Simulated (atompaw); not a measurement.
# Pseudopotential generation for magnesium: PAW (atompaw), PBEsol

Task: generate the file, and judge it by its logarithmic derivatives, its ghosts and its cutoff.

Program: atompaw 4.2.0.5. Reference atom: PBEsol, scalar-relativistic, spherical and spin-unpolarised. All values are calculated.

## Step 1: The design

The settings as typed:

| Property | Result |
| --- | --- |
| element | magnesium (Mg, Z = 12) |
| type | PAW |
| frozen core | [He] |
| valence charge | 10 |
| reference configuration | 2s2 2p6 3s2 3p0 |
| partial waves | 2s (bound): rc 0.75 bohr; 3s (bound): rc 1.20 bohr; 2p (bound): rc 0.90 bohr; 3p (bound, empty): rc 1.20 bohr |
| local potential | bessel scheme, radius 0.80 bohr |
| core correction | smooth core density matched at 0.85 bohr |
| augmentation charge | sinc compensation charge, radius 1.10 bohr; PAW radius 1.20 bohr; waves and projectors: custom polynom2 7 10 vanderbiltortho |

The nodes and maxima of the atom's own shells, from an earlier all-electron run, set the scale for the radii.

All-electron outer shells of the reference configuration (PBEsol, scalar-relativistic, ld1.x):

```tsv
shell	level (eV)	outermost node (bohr)	outermost maximum (bohr)
1s	-1256.64	–	0.09
2s	-79.59	0.18	0.55
2p	-46.55	–	0.48
3s	-4.68	0.90	2.56
3p	-1.30	0.96	3.50
```

## Step 2: The generation run

Mg.input reads:

```
Mg 12
GGA-PBESOL scalarrelativistic loggrid 1500 logderivrange -8 5 326
3 3 0 0 0 0
3 1 0
0 0 0
c
v
v
v
v
1
1.20 1.10 0.80 0.85
n
n
custom polynom2 7 10 vanderbiltortho sinc
bessel
0.75
1.20
0.90
1.20
PWSCFOUT
UPFDX 0.0125d0 UPFXMIN -7.d0 UPFZMESH 12.d0
END
```

The run is started by

```
$ atompaw < Mg.input > Mg.log
```

The output, the file Mg (summary file):

```text
 Completed calculations for Mg (AE)

 Exchange-correlation type: GGA, Perdew-Burke-Ernzerhof modified (PBEsol)

 Radial integration grid is logarithmic 
 r0 =   6.5145318E-04 h =   7.8174382E-03   n =      1500 rmax =   8.0000000E+01

 Scalar relativistic calculation

 AEatom converged in  30 iterations
   nz     =  12.00
   delta  =       2.445662254145E-15

 All Electron Orbital energies:         
  n  l      occupancy      energy
  1  0      2.0000000E+00 -9.2361483E+01
  2  0      2.0000000E+00 -5.8500054E+00
  3  0      2.0000000E+00 -3.4392983E-01
  2  1      6.0000000E+00 -3.4214403E+00
  3  1      0.0000000E+00 -9.5941070E-02

 Total energy
   Total                    :     -399.68075703286763

 ---
 Completed calculations for Mg (SC)

 Exchange-correlation type: GGA, Perdew-Burke-Ernzerhof modified (PBEsol)

 Radial integration grid is logarithmic 
 r0 =   6.5145318E-04 h =   7.8174382E-03   n =      1500 rmax =   8.0000000E+01

 Scalar relativistic calculation

 SCatom converged in   3 iterations
   nz     =  12.00
   delta  =       1.690832999088E-17

 Valence Electron Orbital energies:         
  n  l      occupancy      energy
   2  0      2.0000000E+00 -5.8500054E+00
   3  0      2.0000000E+00 -3.4392984E-01
   2  1      6.0000000E+00 -3.4214403E+00
   3  1      0.0000000E+00 -9.5941070E-02

 Total energy
   Total                    :     -399.68075703513944
   Valence                  :     -140.39617802953748

 PAW parameters: 
       lmax =            1
         rc =    1.2014490961176927     
        irc =          963
   rc_shape =    1.1023980993389295     
    rc_vloc =   0.79991454784058957     
    rc_core =   0.85158028591335067     
   Vloc: truncated form - Vps(r)=A.sin(qr)/r for r<rc
   Projector type: improved polynomial pseudization + Vanderbilt ortho.
   Sinc^2 compensation charge shape zeroed at   1.1024E+00

 Number of basis functions     4
 No.   n  nodes  l      Energy         Cp coeff         Occ
  1    2    1    0   -0.5850005E+01 -0.4703744E+00  0.2000000E+01
  2    3    2    0   -0.3439298E+00  0.4863592E+02  0.2000000E+01
  3    2    0    1   -0.3421440E+01 -0.3273340E+00  0.6000000E+01
  4    3    1    1   -0.9594107E-01  0.1748001E+03  0.0000000E+00

 Eigenvalues of overlap operator (in the basis of projectors):
    1        1.45422189E+00
    2        2.09130022E+00
    3        4.40049190E+07
    4        3.28330732E+08

 Orbital leakage outside PAW augmentation regions
   orb  is_core?  %out_of_sphere
   1 0    T           0.00
   2 0    F           6.96
   3 0    F          97.27
   2 1    F           9.29
   3 1    F          98.76

 Summary of PAW energies
   Total valence energy     :   -140.26670115788534
   Smooth energy            :     40.80285543767548
   One center               :   -181.06955659556081
   Smooth kinetic           :     33.96809468887707
   Vloc energy              :     -0.85238968517406
   Smooth exch-corr         :     -7.14212202957781
   One-center xc            :    -24.61675602090153
```

Run time: 3.4 s. Hardware: 1 thread of Intel Xeon Platinum 8259CL at 2.50GHz, shared host.

Partial waves on a coarse radial grid (AE all-electron, PS pseudo):

```tsv
r (bohr)	3p AE	3p PS
0.046	-0.0135	-0.0004
0.092	-0.0416	-0.0015
0.138	-0.0727	-0.0033
0.185	-0.1019	-0.0057
0.231	-0.1252	-0.0083
0.277	-0.1425	-0.0110
0.323	-0.1539	-0.0138
0.369	-0.1599	-0.0164
0.415	-0.1609	-0.0189
0.462	-0.1576	-0.0212
0.508	-0.1509	-0.0230
0.554	-0.1414	-0.0242
0.600	-0.1295	-0.0245
0.646	-0.1159	-0.0237
0.692	-0.1008	-0.0214
0.738	-0.0846	-0.0176
0.785	-0.0673	-0.0120
0.831	-0.0497	-0.0050
0.877	-0.0318	0.0031
0.923	-0.0137	0.0122
0.969	0.0046	0.0222
1.015	0.0228	0.0332
1.062	0.0413	0.0460
1.108	0.0592	0.0606
1.154	0.0768	0.0770
1.200	0.0942	0.0942
```

## Step 3: Logarithmic derivatives

Taken from the files of the generation run. The phase is arctan(r·u′/u) with u = r·R, unwrapped, with energies in Ry. A pole is an energy at which the radial function vanishes at the test radius. The pseudo phase is shifted by a multiple of π to meet the all-electron one at the reference energy. Levels narrower than the energy grid can be missing from the poles. The last column is the largest difference on the grid between −1 and +1 Ry.

```tsv
channel	radius (bohr)	reference (Ry)	poles AE	poles PS	window around the reference with phases within 0.05 rad (Ry)	largest difference near zero (rad)
s	1.20	-0.34	-4.45	-4.49, 0.06	below 0.0	3.128
p	1.20	-0.10	-2.13	-2.13	below 3.6	0.001
```

Phases (rad) along the scan:

```tsv
E (Ry)	s AE	s PS	p AE	p PS
-8.00	0.928	0.891	1.203	1.195
-7.52	0.745	0.703	1.179	1.171
-7.04	0.368	0.323	1.149	1.141
-6.56	-0.341	-0.365	1.109	1.101
-6.08	-0.977	-0.978	1.054	1.046
-5.60	-1.290	-1.291	0.971	0.964
-5.12	-1.449	-1.452	0.833	0.826
-4.64	-1.543	-1.548	0.565	0.557
-4.16	-1.606	-1.612	-0.011	-0.015
-3.68	-1.652	-1.659	-0.782	-0.782
-3.20	-1.689	-1.696	-1.224	-1.224
-2.72	-1.719	-1.726	-1.434	-1.435
-2.24	-1.746	-1.753	-1.551	-1.552
-1.76	-1.771	-1.776	-1.627	-1.627
-1.28	-1.795	-1.798	-1.681	-1.682
-0.80	-1.818	-1.819	-1.725	-1.725
-0.32	-1.841	-1.841	-1.763	-1.763
0.16	-1.865	-4.987	-1.796	-1.796
0.64	-1.891	-5.017	-1.829	-1.829
1.12	-1.918	-5.038	-1.861	-1.862
1.60	-1.948	-5.060	-1.894	-1.897
2.08	-1.982	-5.083	-1.929	-1.936
2.56	-2.020	-5.107	-1.968	-1.982
3.04	-2.065	-5.133	-2.013	-2.037
3.52	-2.117	-5.160	-2.063	-2.108
4.00	-2.180	-5.191	-2.124	-2.206
4.48	-2.257	-5.225	-2.198	-2.351
4.96	-2.352	-5.263	-2.290	-2.582
```

## Step 4: Plane-wave convergence, by spherical Bessel functions

A separate test, outside the generator: the pseudo-atom's Hamiltonian at the reference potential is diagonalised in spherical Bessel functions j_l(qr) that vanish at 20 bohr, with q² up to the cutoff.

Even at 400 Ry an occupied level stays 312 mRy from its reference, so no cutoffs are read. The ghost test is not conclusive.

## Step 5: Outcome

```
                                                quantity                             value
                                                 cutoffs                    not determined
                                            bound ghosts                    not determined
largest phase difference near zero energy, channels read                         3.128 rad
         lowest eigenvalue of the overlap (Bessel basis)                         0.599 (s)
        share of valence orbitals outside the PAW sphere  2s 7 %, 3s 97 %, 2p 9 %, 3p 99 %
                                                UPF file                           written
```

**Reading.** Even at 400 Ry an occupied level stays 312 mRy from its reference, so no cutoffs are read. Ghosts could not be judged. Of the channels read, s scatters worst near zero energy, by up to 3.13 rad. A step near π is an extra or missing state, not a misfit of shape. The pseudo curves have a pole with no partner nearby in the atom's: s at 0.06 Ry. At positive energy that is a spurious or a displaced resonance.
